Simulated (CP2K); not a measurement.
# CH5BClN (SMILES CNBCl): PBE0/TZV2P-MOLOPT-PBE0-GTH (core potential), part 2 of 2

CP2K 2026.2.

## Step 3: The distorted shape

qs.inp

```
&GLOBAL
    PROJECT qs
    RUN_TYPE ENERGY
    PRINT_LEVEL MEDIUM
&END GLOBAL
&FORCE_EVAL
    METHOD QS
    &DFT
        BASIS_SET_FILE_NAME BASIS_MOLOPT_UZH
        BASIS_SET_FILE_NAME BASIS_ADMM_UZH
        POTENTIAL_FILE_NAME POTENTIAL_UZH
        # Quickstep
        &QS
            METHOD GPW
            EPS_DEFAULT 1.0E-10
        &END QS
        # plane-wave cutoff in Ry
        &MGRID
            CUTOFF 400
            REL_CUTOFF 50
            NGRIDS 4
        &END MGRID
        # cluster boundary conditions
        &POISSON
            PERIODIC NONE
            POISSON_SOLVER MULTIPOLE
        &END POISSON
        # SCF settings
        &SCF
            SCF_GUESS ATOMIC
            EPS_SCF 1.0E-06
            MAX_SCF 40
            &OT
                MINIMIZER DIIS
                PRECONDITIONER FULL_SINGLE_INVERSE
            &END OT
            &OUTER_SCF
                EPS_SCF 1.0E-06
                MAX_SCF 10
            &END OUTER_SCF
        &END SCF
        # functional
        &XC
            &XC_FUNCTIONAL
                &PBE
                    SCALE_X 0.75
                    SCALE_C 1.0
                &END PBE
            &END XC_FUNCTIONAL
            # exact exchange
            &HF
                FRACTION 0.25
                &SCREENING
                    EPS_SCHWARZ 1.0E-09
                &END SCREENING
                &MEMORY
                    MAX_MEMORY 1050
                &END MEMORY
            &END HF
        &END XC
        &AUXILIARY_DENSITY_MATRIX_METHOD
            ADMM_TYPE ADMMS
            EXCH_CORRECTION_FUNC PBEX
        &END AUXILIARY_DENSITY_MATRIX_METHOD
        # extra output
        &PRINT
            &MOMENTS
                PERIODIC F
                REFERENCE COM
                MAX_MOMENT 1
            &END MOMENTS
            &MO_CUBES
                NLUMO 1
                NHOMO -1
                WRITE_CUBE F
            &END MO_CUBES
            &HIRSHFELD OFF
            &END HIRSHFELD
        &END PRINT
    &END DFT
    # atoms, cell and kinds
    &SUBSYS
        # vacuum box
        &CELL
            ABC 9.8 9.7 11.1
            PERIODIC NONE
        &END CELL
        &COORD
            C      0.488085     0.510473    -1.177338
            N     -0.429915    -0.197627    -0.315638
            B     -0.261100    -0.415200     1.248200
            Cl    -1.495300    -1.314500     2.144800
            H      0.884985    -0.142027    -1.960438
            H      0.005885     1.367273    -1.656738
            H      1.324685     0.878273    -0.583938
            H     -1.242515    -0.577127    -0.777838
            H      0.681600     0.014200     1.838200
        &END COORD
        &TOPOLOGY
            &CENTER_COORDINATES
            &END CENTER_COORDINATES
        &END TOPOLOGY
        &KIND C
            BASIS_SET ORB TZV2P-MOLOPT-PBE0-GTH-q4
            BASIS_SET AUX_FIT admm-tzp-q4
            POTENTIAL GTH-PBE0-q4
        &END KIND
        &KIND N
            BASIS_SET ORB TZV2P-MOLOPT-PBE0-GTH-q5
            BASIS_SET AUX_FIT admm-tzp-q5
            POTENTIAL GTH-PBE0-q5
        &END KIND
        &KIND B
            BASIS_SET ORB TZV2P-MOLOPT-PBE0-GTH-q3
            BASIS_SET AUX_FIT admm-tzp-q3
            POTENTIAL GTH-PBE0-q3
        &END KIND
        &KIND Cl
            BASIS_SET ORB TZV2P-MOLOPT-PBE0-GTH-q7
            BASIS_SET AUX_FIT admm-tzp-q7
            POTENTIAL GTH-PBE0-q7
        &END KIND
        &KIND H
            BASIS_SET ORB TZV2P-MOLOPT-PBE0-GTH-q1
            BASIS_SET AUX_FIT admm-tzp-q1
            POTENTIAL GTH-PBE0-q1
        &END KIND
    &END SUBSYS
&END FORCE_EVAL
```

Run with:

```console
OMP_NUM_THREADS=1 cp2k.psmp -i qs.inp > qs.out 2>&1
```

The log of the run:

```text
CP2K| version string:                                       CP2K version 2026.2
 CP2K| Input file name                                                    qs.inp

 GLOBAL| Basis set file name                                    BASIS_MOLOPT_UZH
 GLOBAL| Potential file name                                       POTENTIAL_UZH
 GLOBAL| Coordinate file name                                      __STD_INPUT__
 GLOBAL| Method name                                                        CP2K
 GLOBAL| Project name                                                         qs
 GLOBAL| Run type                                                         ENERGY
 GLOBAL| FFT library                                                       FFTW3
 GLOBAL| Diagonalization library                                       ScaLAPACK
 GLOBAL| Global print level                                               MEDIUM
 GLOBAL| Total number of message passing processes                             1
 GLOBAL| Number of threads for this process                                    1
 GLOBAL| CPU model name                     Intel(R) Xeon(R) Processor @ 2.70GHz

 CELL| Volume [angstrom^3]:                                          1055.166000
 CELL| Vector a [angstrom]:       9.800     0.000     0.000   |a| =     9.800000
 CELL| Vector b [angstrom]:       0.000     9.700     0.000   |b| =     9.700000
 CELL| Vector c [angstrom]:       0.000     0.000    11.100   |c| =    11.100000
 CELL| Angle (b,c), alpha [degree]:                                    90.000000
 CELL| Angle (a,c), beta  [degree]:                                    90.000000
 CELL| Angle (a,b), gamma [degree]:                                    90.000000
 CELL| Numerically orthorhombic:                                             YES
 CELL| Periodicity                                                          NONE

 GENERATE|  Preliminary Number of Bonds generated:                             0
 GENERATE|  Achieved consistency in connectivity generation.

 PW_GRID| Information for grid number                                          1
 PW_GRID| Cutoff [a.u.]                                                     25.8
 PW_GRID| spherical cutoff:                                                   NO
 PW_GRID|   Bounds   1              0      49                Points:          50
 PW_GRID|   Bounds   2              0      49                Points:          50
 PW_GRID|   Bounds   3              0      49                Points:          50
 PW_GRID| Volume element (a.u.^3)  0.5696E-01     Volume (a.u.^3)      7120.6132
 PW_GRID| Grid span                                                    HALFSPACE

 DFT| Spin restricted Kohn-Sham (RKS) calculation                            RKS
 DFT| Multiplicity                                                             1
 DFT| Number of spin states                                                    1
 DFT| Charge                                                                   0
 DFT| Self-interaction correction (SIC)                                       NO
 DFT| Cutoffs: density                                              1.000000E-10
 DFT|          gradient                                             1.000000E-10
 DFT|          tau                                                  1.000000E-10
 DFT|          cutoff_smoothing_range                               0.000000E+00
 DFT| XC density smoothing                                                  NONE
 DFT| XC derivatives                                                          PW

 FUNCTIONAL| PBE:

 QS| Method:                                                                 GPW
 QS| Density plane wave grid type                        NON-SPHERICAL FULLSPACE
 QS| Number of grid levels:                                                    4
 QS| Density cutoff [a.u.]:                                                200.0
 QS| Multi grid cutoff [a.u.]: 1) grid level                               200.0
 QS|                           2) grid level                                66.7
 QS|                           3) grid level                                22.2
 QS|                           4) grid level                                 7.4
 QS| Grid level progression factor:                                          3.0
 QS| Relative density cutoff [a.u.]:                                        25.0
 QS| Interaction thresholds: eps_pgf_orb:                                1.0E-05
 QS|                         eps_filter_matrix:                          0.0E+00
 QS|                         eps_core_charge:                            1.0E-12
 QS|                         eps_rho_gspace:                             1.0E-10
 QS|                         eps_rho_rspace:                             1.0E-10
 QS|                         eps_gvg_rspace:                             1.0E-05
 QS|                         eps_ppl:                                    1.0E-02
 QS|                         eps_ppnl:                                   1.0E-07

 ADMM| Specific ADMM type specified                                        ADMMS
 ADMM| Density matrix purification method                                   NONE
 ADMM| Orbital projection with charge constrain
 ADMM| Use Merlot (2014) scaling model
 ADMM| eps_filter                                                0.000000000
 ADMM| Exchange functional in correction term                               PBEX

 ATOMIC KIND INFORMATION

  1. Atomic kind: C                                     Number of atoms:       1

     Orbital Basis Set                                  TZV2P-MOLOPT-PBE0-GTH-q4

[... 247 lines left out ...]
  Step     Update method      Time    Convergence         Total energy    Change
[... 1 line left out ...]
  Decoupling Energy:                                               0.0205523715
[... 1 line left out ...]
 POWELL| Error in trust region
 POWELL| Error in trust region
[... 2 lines left out ...]
  Decoupling Energy:                                               0.0002713845
[... 1 line left out ...]
  Decoupling Energy:                                               0.0003711643
[... 1 line left out ...]
  Decoupling Energy:                                               0.0000344606
[... 1 line left out ...]
  Decoupling Energy:                                               0.0000207295
[... 1 line left out ...]
  Decoupling Energy:                                               0.0000144447
[... 1 line left out ...]
  Decoupling Energy:                                               0.0000240788
[... 1 line left out ...]
  Decoupling Energy:                                               0.0000194739
[... 1 line left out ...]
  Decoupling Energy:                                               0.0000258876
[... 1 line left out ...]
  Decoupling Energy:                                               0.0000237350
[... 1 line left out ...]
  Decoupling Energy:                                               0.0000229347
[... 1 line left out ...]
  Decoupling Energy:                                               0.0000224710
[... 1 line left out ...]
  Decoupling Energy:                                               0.0000226869
[... 1 line left out ...]
  Decoupling Energy:                                               0.0000226238
[... 1 line left out ...]
  Decoupling Energy:                                               0.0000227099
    15 OT DIIS     0.80E-01    4.0     0.00008633       -36.4777600010 -6.09E-06
  Decoupling Energy:                                               0.0000227867
    16 OT DIIS     0.80E-01    4.1     0.00005498       -36.4777624354 -2.43E-06
  Decoupling Energy:                                               0.0000227300
    17 OT DIIS     0.80E-01    4.2     0.00003488       -36.4777634692 -1.03E-06
  Decoupling Energy:                                               0.0000227660
    18 OT DIIS     0.80E-01    4.1     0.00002400       -36.4777638424 -3.73E-07
  Decoupling Energy:                                               0.0000227496
    19 OT DIIS     0.80E-01    4.3     0.00001487       -36.4777639993 -1.57E-07
  Decoupling Energy:                                               0.0000227456
    20 OT DIIS     0.80E-01    4.4     0.00001022       -36.4777640666 -6.73E-08
  Decoupling Energy:                                               0.0000227556
    21 OT DIIS     0.80E-01    4.4     0.00000696       -36.4777641011 -3.46E-08
  Decoupling Energy:                                               0.0000227501
    22 OT DIIS     0.80E-01    4.1     0.00000504       -36.4777641134 -1.22E-08
  Decoupling Energy:                                               0.0000227498
    23 OT DIIS     0.80E-01    4.2     0.00000349       -36.4777641203 -6.90E-09
  Decoupling Energy:                                               0.0000227511
    24 OT DIIS     0.80E-01    4.3     0.00000243       -36.4777641238 -3.56E-09
  Decoupling Energy:                                               0.0000227483
    25 OT DIIS     0.80E-01    4.4     0.00000184       -36.4777641254 -1.55E-09
  Decoupling Energy:                                               0.0000227484
    26 OT DIIS     0.80E-01    4.3     0.00000130       -36.4777641261 -7.81E-10
  Decoupling Energy:                                               0.0000227485
    27 OT DIIS     0.80E-01    4.3     0.00000091       -36.4777641266 -4.54E-10

  *** SCF run converged in    27 steps ***

  Electronic density on regular grids:        -24.0000000000        0.0000000000
  Core density on regular grids:               23.9999999980       -0.0000000020
  Total charge density on r-space grids:       -0.0000000020
  Total charge density g-space grids:          -0.0000000020

  Overlap energy of the core charge distribution:               0.00000182721589
  Self energy of the core charge distribution:                -84.93166381631698
  Core Hamiltonian energy:                                     23.52710964213993
  Hartree energy:                                              34.93757863199875
  Exchange-correlation energy:                                 -7.71253045664167
  Hartree-Fock Exchange energy:                                -2.29825995498861

  Total energy:                                               -36.47776412659270

  outer SCF iter =    1 RMS gradient =   0.91E-06 energy =        -36.4777641266
  outer SCF loop converged in   1 iterations or   27 steps

 !-----------------------------------------------------------------------------!
                     Mulliken Population Analysis

 #  Atom  Element  Kind  Atomic population                           Net charge
       1     C        1          4.048328                             -0.048328
       2     N        2          5.250068                             -0.250068
       3     B        3          2.683230                              0.316770
[... 5 lines of this table left out ...]
       9     H        5          1.019752                             -0.019752
 # Total charge                             24.000000                 -0.000000

 !-----------------------------------------------------------------------------!

 ELECTRIC/MAGNETIC MOMENTS
  Reference Point [Bohr]              8.09310791      7.98677199     11.97097256
  Charges
    Electronic=    -24.00000000    Core=    24.00000000    Total=    -0.00000000
  Dipoles are based on the traditional operator.
  Dipole moment [Debye]
    X=  0.5736474E+00 Y=  0.7180575E+00 Z= -0.1892429E+01  Total=      2.1037976

  Eigenvalues of the occupied subspace spin            1
 ---------------------------------------------
      -0.91446453     -0.85661982     -0.69300404     -0.54447333
      -0.48929146     -0.44885600     -0.44621832     -0.39566226
      -0.38842925     -0.35770175     -0.32097027     -0.26273118
 Fermi Energy [eV] :   -7.149279

  Using OT eigensolver for additional unoccupied orbitals spin            1
  Lowest Eigenvalues of the unoccupied subspace spin            1
 -----------------------------------------------------
 OT| Eigensolver reached convergence in 67 iterations
      -0.01852960

 HOMO - LUMO gap [eV] :    6.645063

 ENERGY| Total FORCE_EVAL ( QS ) energy [hartree]            -36.477764126592703

 MEMORY| Estimated peak process memory [MiB]                                1041

 -------------------------------------------------------------------------------
 ----                             MULTIGRID INFO                            ----
 -------------------------------------------------------------------------------
 count for grid        1:          75074          cutoff [a.u.]          200.00
 count for grid        2:          56639          cutoff [a.u.]           66.67
 count for grid        3:          32142          cutoff [a.u.]           22.22
 count for grid        4:           8013          cutoff [a.u.]            7.41
 total gridlevel count  :         171868

 -------------------------------------------------------------------------------
 -                                                                             -
 -                                T I M I N G                                  -
 -                                                                             -
 -------------------------------------------------------------------------------
 SUBROUTINE                       CALLS  ASD         SELF TIME        TOTAL TIME
                                MAXIMUM       AVERAGE  MAXIMUM  AVERAGE  MAXIMUM
 CP2K                                 1  1.0    0.032    0.032  115.960  115.960
 qs_energies                          1  2.0    0.000    0.000  114.701  114.701
 scf_env_do_scf                       1  3.0    0.000    0.000  113.656  113.656
 scf_env_do_scf_inner_loop           27  4.0    0.003    0.003  106.316  106.316
 qs_ks_update_qs_env                 28  5.0    0.001    0.001  104.427  104.427
 rebuild_ks_matrix                   27  6.0    0.000    0.000  104.421  104.421
 qs_ks_build_kohn_sham_matrix        27  7.0    0.009    0.009  104.421  104.421
 qs_vxc_create                       54  8.0    0.003    0.003   69.235   69.235
 xc_vxc_pw_create                    54  9.0    1.023    1.023   69.231   69.231
 fft_wrap_pw1pw2                    897 10.8    0.033    0.033   59.194   59.194
 fft_wrap_pw1pw2_200                570 12.2    1.265    1.265   57.378   57.378
 xc_rho_set_and_dset_create          54 10.0    1.033    1.033   40.039   40.039
 xc_pw_derive                       324 11.0    0.011    0.011   39.941   39.941
 fft3d_s                            898 12.8   28.012   28.012   28.038   28.038
 xc_pw_divergence                    54 10.0    0.006    0.006   27.460   27.460
 -------------------------------------------------------------------------------

 -------------------------------------------------------------------------------
```

It took 2 min on 1 thread of Intel Xeon at 2.70GHz, shared host; peak memory 1 GiB.

## Step 4: Results

This closing draws on all 2 parts.

Level: PBE0/TZV2P-MOLOPT-PBE0-GTH (core potential).

```
                                                         quantity         value
                                        first shape: total energy  -36.50163 Eh
                                       first shape: dipole moment        2.93 D
                                         first shape: HOMO energy      -7.75 eV
                                         first shape: LUMO energy       0.23 eV
                                       first shape: HOMO–LUMO gap       7.98 eV
                                    distorted shape: total energy  -36.47776 Eh
                                   distorted shape: dipole moment        2.10 D
                                     distorted shape: HOMO energy      -7.15 eV
                                     distorted shape: LUMO energy      -0.50 eV
                                   distorted shape: HOMO–LUMO gap       6.65 eV
energy change with the N2–B3 bond stretched from 1.381 to 1.588 Å      0.649 eV
```

In words: With the N2–B3 bond stretched from 1.381 to 1.588 Å the energy rises by 0.65 eV (62.7 kJ/mol).
